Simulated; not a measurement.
# P2C2O: from a guess to a relaxed structure, part 3 of 4

Aim: relax a trial structure of P2C2O and see where it ends.

DFT PBE+D3(BJ), scalar-relativistic, plane waves, PAW. The steps go on from the part before.

## Step 5: Another rough relaxation

The end of the coarse run is made exact in the group found at a tolerance of 0.06 Å and reduced to its primitive cell. The moments had died out, so spin is switched off.

Input file input.yaml:

```yaml
crystal:
  lattice:
    - [3.1547449234, 0.0, 0.0]
    - [-1.5773724617, 2.7320892461, 0.0]
    - [0.0, 0.0, 6.8539146355]
  atoms:
    - { symbol: P, position: [0.3333333333, 0.6666666667, 0.1019992592] }
    - { symbol: P, position: [0.6666666667, 0.3333333333, 0.8980007408] }
    - { symbol: C, position: [0.3333333333, 0.6666666667, 0.3567386983] }
    - { symbol: C, position: [0.6666666667, 0.3333333333, 0.6432613017] }
    - { symbol: O, position: [0.0, 0.0, 0.5] }
basis:
  ecutwfc: 420
kpoints:
  mp_grid: { grid: [6, 6, 4] }
hamiltonian:
  xc: pbe
  dispersion: d3bj
scf:
  occupations: { method: gaussian, width: 0.1 }
  lower_state_search: "off"
output:
  forces: true
  stress: true
  eigenvalues: true
relax:
  adjacent_minimum: "off"
  f_tol: 0.04
  max_steps: 70
  cell: { stress_tol: 0.4 }
```

On the command line:

```sh
$ dft run input.yaml --threads 1 --pin off --max-ram 2560MiB --backend cpu --events-out ev --progress --plain --runs-dir out
```

The log of the run, shortened:

```text
[...]
relax step   5: F+E_penalty+E_count = -2569.49891502 eV  Δ(F+E_penalty+E_count) = -8.684e-4 eV  max|allowed force component| = 1.525e-2 eV/Å  Δτ_max = 0.0000 Å  P = +0.135 GPa  Ω = 59.457 Å³  stress off target by 1.64e-1 GPa  SCF on the basis re-selected at this cell (its energy is not [...]
SCF converged after 6 iterations
Free energy (F): -2569.498915 eV
[...]
E sigma→0 (E₀):  -2569.490502 eV
[...]
    - [2.7114601288478204e-33, -1.1975615569077872e-32, 6.735234421511886]
  atoms:
    - { symbol: P, position: [0.3333333333333333, 0.6666666666666666, 0.10229234983888517] }
    - { symbol: P, position: [0.6666666666666666, 0.3333333333333333, 0.8977076501611149] }
    - { symbol: C, position: [0.3333333333333333, 0.6666666666666666, 0.3611115962146763] }
    - { symbol: C, position: [0.6666666666666666, 0.3333333333333333, 0.6388884037853236] }
    - { symbol: O, position: [-1.5427705346033776e-34, 7.401758359410368e-35, 0.5] }
```

It took 18 s on 1 thread of Arm Neoverse N1, shared host; peak memory 0.33 GiB.

## Step 6: Final relaxation

The end of the coarse run is made exact in the group found at a tolerance of 0.06 Å and reduced to its primitive cell.

Input file input.yaml:

```yaml
crystal:
  lattice:
    - [3.1927095772, 0.0, 0.0]
    - [-1.5963547886, 2.7649676008, 0.0]
    - [0.0, 0.0, 6.7352344215]
  atoms:
    - { symbol: P, position: [0.3333333333, 0.6666666667, 0.1022923498] }
    - { symbol: P, position: [0.6666666667, 0.3333333333, 0.8977076502] }
    - { symbol: C, position: [0.3333333333, 0.6666666667, 0.3611115962] }
    - { symbol: C, position: [0.6666666667, 0.3333333333, 0.6388884038] }
    - { symbol: O, position: [0.0, 0.0, 0.5] }
basis:
  ecutwfc: 420
kpoints:
  mp_grid: { grid: [12, 12, 6] }
hamiltonian:
  xc: pbe
  dispersion: d3bj
scf:
  occupations: { method: gaussian, width: 0.1 }
output:
  forces: true
  stress: true
  eigenvalues: true
  write_density: true
  write_potential: true
  elf: true
  volumetric_format: npy
relax:
  adjacent_minimum: "off"
  f_tol: 0.01
  max_steps: 80
  cell: { stress_tol: 0.05 }
```

On the command line:

```sh
$ dft run input.yaml --threads 1 --pin off --max-ram 2560MiB --backend cpu --events-out ev --progress --plain --runs-dir out
```

The log of the run, shortened:

```text
Warning: RAYON_NUM_THREADS=1 ignored (pool sized by the plan → 1); use --threads N
[...]
[... 5 set-up lines as earlier in the session ...]
[...]
Crystal: 5 atoms, lattice volume = 59.457 Å³
Basis set: ecut = 420 eV, 1187 PW (Γ), exchange–correlation on 48×48×96 points (8 copies of the dense FFT grid, shifted against one another)
[...]
WARN: dispersion: an atom stands within reach of a switch of its C6 between two reference coordination numbers of its element: through that C6 alone, e_disp changes by 0.025 eV or more while the distances to its neighbours run over a stretch of 0.05 Å that contains this geometry (sites [...]
  cell:  # Å, volume = 59.1765 Å³
    - [3.184905681258214, 0.0, -3.3609178247076924e-33]
    - [-1.592452840629107, 2.7582092286269977, -1.4009711003254512e-32]
    - [-7.090080971441518e-33, -3.8219967736676935e-32, 6.736368631387177]
  atoms:
    - { symbol: P, position: [0.3333333333333333, 0.6666666666666666, 0.10201993095262311] }
    - { symbol: P, position: [0.6666666666666665, 0.3333333333333333, 0.897980069047377] }
    - { symbol: C, position: [0.3333333333333333, 0.6666666666666666, 0.36055945407908874] }
    - { symbol: C, position: [0.6666666666666665, 0.3333333333333333, 0.6394405459209115] }
    - { symbol: O, position: [-1.7489435560259708e-33, -3.3898621669341207e-34, 0.5000000000000001] }
```

It took 53 s on 1 thread of Arm Neoverse N1, shared host; peak memory 0.39 GiB.

The steps of the relaxation:

| step | energy from step 1 (eV/cell) | largest force component (eV/Å) | pressure (GPa) | volume (Å³) |
| --- | --- | --- | --- | --- |
| 1 | 0.0000 | 0.0269 | -0.43 | 59.46 |
| 2 | -0.0006 | 0.0205 | -0.23 | 59.32 |
| 3 | -0.0011 | 0.0058 | 0.00 | 59.18 |
| 4 | -0.0005 | 0.0058 | -0.02 | 59.18 |

Step 1 is the start. Step 4 repeats the geometry before it on a plane-wave basis chosen anew for that cell, so its energy need not be comparable with the rows above.

|  | before | after | change |
| --- | --- | --- | --- |
| a (Å) | 3.193 | 3.185 | -0.2 % |
| b (Å) | 3.193 | 3.185 | -0.2 % |
| c (Å) | 6.735 | 6.736 | 0.0 % |
| volume (Å³/atom) | 11.89 | 11.84 | -0.5 % |
| shortest distance (Å) | 1.743 | 1.742 | -0.1 % |
| space group (0.01 Å) | P-3m1 | P-3m1 | same |

The run keeps the 12 symmetry operations of the start, so it could not have lowered the symmetry.

Density in a lattice plane of the grid's cell (edges 3.18 and 6.74 Å, at 0.333 of the third edge), which holds P and C.

Values in e/Å³, 12 rows by 6 columns:
```
0.39 0.19 0.40 0.64 0.11 0.61
0.26 0.12 0.27 0.68 0.60 0.66
0.18 0.08 0.19 0.71 1.29 0.71
0.21 0.09 0.22 1.05 1.62 1.05
0.26 0.21 0.26 0.87 1.53 0.87
0.27 0.44 0.27 0.23 0.31 0.23
0.26 0.45 0.26 0.09 0.06 0.09
0.21 0.36 0.22 0.07 0.04 0.07
0.18 0.27 0.19 0.08 0.05 0.08
0.26 0.36 0.27 0.13 0.09 0.13
0.39 0.45 0.39 0.27 0.22 0.27
0.42 0.33 0.42 0.63 0.61 0.62
```
Columns run along the first of these edges and rows up along the second, over one cell in 6 and 12 even steps from the bottom left corner. Atoms in the plane (fractional): P at (0.67, 0.90), C at (0.67, 0.64).

ELF in the same plane.

Ten even steps from ' ' (0.00) to '@' (0.86):
```
##==--==##@@%%::  ::##@@
##==::--##%%++      ++%%
**--..--**%%**::  ..++%%
++::..::++##%%%%%%%%%%##
--..  ..--**%%@@@@@@%%**
--..  ..==##%%%%##%%%%##
==..  ..==##%%==..==%%##
--......--##@@##++##@@##
::::--::::==%%@@@@@@%%==
::--==--::..--**##**--..
::--==--::..  ......  ..
--==++==--..          ..
==++++++==::          ::
--++++++==::..        ::
--++++++--::..      ..::
++******++--..      ..--
**######**==::..  ..::==
##%%%%%%##++--::..::--++
##########****======++**
##**++**##%%%%##++**%%%%
```
Columns run along the first of these edges and rows up along the second, over one cell in 12 and 20 even steps from the bottom left corner. Atoms in the plane (fractional): P at (0.67, 0.90), C at (0.67, 0.64).

Both are smooth fields of the valence electrons: close to the nuclei they are not physical.

Outside the cores ELF peaks at 0.88 on the P–P line, 0.8 Å from P; 0.87 on the C–P line, 0.7 Å from C; 0.85 beside C, off the lines to its neighbours, 0.6 Å from C.

(Part 3 of 4 ends here.)
